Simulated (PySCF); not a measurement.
# BeH2 (SMILES [H][Be][H]): CCSD(T)/def2-SVP

What is the energy change on altering one bond length of BeH2 at CCSD(T)/def2-SVP? 

The results are computed with PySCF 2.14.0.

7 further runs of the same task are left out: 7 set aside as unsound or not needed.

### 1 The molecule

BeH2: 3 atoms, total charge 0, spin state singlet. SMILES: `[H][Be][H]`. Geometry: a GFN2-xTB relaxation, a rough one for these elements and not checked as a minimum.

Bond lengths: Be1–H2 1.279 Å, Be1–H3 1.279 Å. Angles: H2–Be1–H3 179.9°.

### 2 A single-point energy at CCSD(T)/def2-SVP

job.py reads:

```python
from pyscf import gto, scf, cc

system = gto.M(
    atom=[
    ('Be', (-0.000840, -0.000480, -0.000030)),
    ('H', (-0.018180, -0.022770, 1.279120)),
    ('H', (0.019030, 0.023250, -1.279100)),
],
    spin=0,
    basis='def2-svp',
    verbose=3,
    max_memory=1860,
)

myscf = scf.RHF(system)
myscf.conv_tol = 1e-10
myscf.kernel()
if not myscf.converged:
    myscf = myscf.newton().run(myscf.mo_coeff, myscf.mo_occ)

mycc = cc.CCSD(myscf)
mycc.kernel()
e_t = mycc.ccsd_t()
energy = mycc.e_tot + e_t
print('E(%s) = %.9f' % ('CCSD(T)', energy))
```

Run with:

```console
OMP_NUM_THREADS=1 python job.py
```

Log:

```text
converged SCF energy = -15.7515355385793
E(CCSD) = -15.81032148353716  E_corr = -0.05878594495781746
CCSD(T) correction = -0.000257191568420516
E(CCSD(T)) = -15.810578675
```

Run time: 0.79 s. Hardware: 1 thread of Arm Neoverse V1, shared host; peak memory 0.1 GiB.

### 3 The distorted shape at the same level

mol.xyz reads:

```xyz
3

Be    -0.004813    -0.005225     0.255751
H     -0.022153    -0.027515     1.534901
H      0.019030     0.023250    -1.279100
```

job.py reads:

```python
from pyscf import gto, cc

system = gto.Mole()
system.atom = 'mol.xyz'
system.basis = 'def2-svp'
system.spin = 0
system.max_memory = 1860
system.verbose = 3
system.charge = 0
system.build()

hf = system.RHF()
hf.conv_tol = 1e-10
hf.kernel()
if not hf.converged:
    hf = hf.newton().run(hf.mo_coeff, hf.mo_occ)

mycc = cc.CCSD(hf)
mycc.kernel()
e_t = mycc.ccsd_t()
energy = mycc.e_tot + e_t
print('E = %.10f Eh' % energy)
```

Run with:

```console
OMP_NUM_THREADS=1 python job.py
```

Log:

```text
converged SCF energy = -15.7433045679647
E(CCSD) = -15.80206043328561  E_corr = -0.05875586532088967
CCSD(T) correction = -0.000300844673869227
E = -15.8023612780 Eh
```

It took 0.91 s on 1 thread of Arm Neoverse V1, shared host; peak memory 0.12 GiB.

### 4 Results

At CCSD(T)/def2-SVP:

| quantity | value |
| --- | --- |
| first shape: total energy | -15.81058 Eh |
| first shape: dipole moment (Hartree–Fock density) | 0.01 D |
| first shape: HOMO energy (Hartree–Fock orbitals) | -12.41 eV |
| first shape: LUMO energy (Hartree–Fock orbitals) | 1.91 eV |
| first shape: HOMO–LUMO gap (Hartree–Fock orbitals) | 14.32 eV |
| first shape: correlation energy | -59.0 mEh |
| first shape: (T) correction | -0.26 mEh |
| first shape: T1 diagnostic | 0.004 |
| distorted shape: total energy | -15.80236 Eh |
| distorted shape: dipole moment (Hartree–Fock density) | 0.47 D |
| distorted shape: HOMO energy (Hartree–Fock orbitals) | -11.67 eV |
| distorted shape: LUMO energy (Hartree–Fock orbitals) | 1.79 eV |
| distorted shape: HOMO–LUMO gap (Hartree–Fock orbitals) | 13.46 eV |
| distorted shape: correlation energy | -59.1 mEh |
| distorted shape: (T) correction | -0.30 mEh |
| distorted shape: T1 diagnostic | 0.006 |
| energy change with the Be1–H3 bond stretched from 1.279 to 1.535 Å | 0.224 eV |

**Reading.** With the Be1–H3 bond stretched from 1.279 to 1.535 Å the energy rises by 0.22 eV (21.6 kJ/mol). The first shape isn't relaxed at this level, so the change isn't measured from a minimum. Mulliken charges (first shape) of the mean-field density run from -0.16 on H2 to +0.31 on Be1; they depend strongly on the basis. The triples (first shape) make up 0.4 % of the correlation energy. The triples (distorted shape) make up 0.5 % of the correlation energy.
